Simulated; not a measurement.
A first try at vertical energies of changing the electron count of CH₅FN₂Si, SMILES C=N[SiH](N)F, using the program, Python API.

The script, `ip_ch5fn2si.py`:
```python
"""Vertical ionisation energy of CH5FN2Si."""

import dft as az


def single_point(molecule, charge=0, unpaired=0):
    calc = molecule.calculation().functional("r2scan0")
    if charge:
        calc = calc.charge(charge)
    if unpaired:
        calc = calc.spin("collinear", total=unpaired)
    report = calc.run(threads=1, pin="off").report
    if report["published_state_doubts"]:
        print("  doubts:", report["published_state_doubts"])
    return report["free_energy_ev"]


def main() -> None:
    geometry_ang = [
        ("C", (-1.5729, 0.6868, 0.4091)),
        ("N", (-0.9258, -0.2108, -0.1375)),
        ("Si", (0.6974, 0.1727, -0.467)),
        ("N", (1.486, -1.3305, -0.1675)),
        ("F", (1.2545, 1.1726, 0.6462)),
        ("H", (-2.685, 0.5595, 0.6203)),
        ("H", (-1.2223, 1.7419, 0.6668)),
        ("H", (0.981, 0.6477, -1.8429)),
        ("H", (0.7881, -1.9814, -0.5764)),
        ("H", (1.2822, -1.5097, 0.8518)),
    ]
    ch5fn2si = az.Crystal.molecule()
    for symbol, xyz in geometry_ang:
        ch5fn2si = ch5fn2si.atom(symbol, xyz)

    # delta-SCF style differences, no relaxation
    parent = single_point(ch5fn2si, 0, 0)
    cation = single_point(ch5fn2si, 1, 1)
    print(f"E(N)   = {parent:.5f} eV")
    print(f"E(N-1) = {cation:.5f} eV  (1 unpaired)")
    print(f"vertical ionisation energy {cation - parent:.3f} eV")


if __name__ == "__main__":
    main()
```

Running `python ip_ch5fn2si.py` prints:
```text
Traceback (most recent call last):
  File "ip_ch5fn2si.py", line 44, in <module>
    main()
    ~~~~^^
  File "ip_ch5fn2si.py", line 36, in main
    parent = single_point(ch5fn2si, 0, 0)
  File "ip_ch5fn2si.py", line 12, in single_point
    report = calc.run(threads=1, pin="off").report
             ~~~~~~~~^^^^^^^^^^^^^^^^^^^^^^
  ...
dft.RefusalError: crystal.periodic: [false, false, false] — plane waves serve no molecule in free space; run it in a periodic box (the manual's SCF settings, § Molecules in a box). Leave crystal.periodic out and type crystal.lattice, kpoints, scf.occupations.method, an open shell's moments and, for an ion, output.charged_corrections. Or set basis.gaussian
```
(Library frames cut from the traceback.)

Find the fault and give the corrected script.

The fault: no basis is stated. Mended:

```diff
--- before
+++ after
@@ -6,3 +6,3 @@
 def single_point(molecule, charge=0, unpaired=0):
-    calc = molecule.calculation().functional("r2scan0")
+    calc = molecule.calculation().basis(gaussian="def2-TZVP").functional("r2scan0")
     if charge:
```

With that change:

```console
$ python ip_ch5fn2si.py
E(N)   = -14692.92933 eV
E(N-1) = -14682.99327 eV  (1 unpaired)
vertical ionisation energy 9.936 eV
```

Caveats:
- Total energies depend on the basis set; only differences at equal settings carry meaning.
- The geometry is a force-field or estimated start, not a minimum of this method, and the basis set is short of its limit. All parts are taken at fixed geometry, without zero-point energy. At an unrelaxed start these energies can be a whole eV from those at the minimum, and a small affinity can change sign.
- Timing: 43 s on 1 thread of Arm Neoverse V2, on a shared host, peak memory 0.62 GiB.
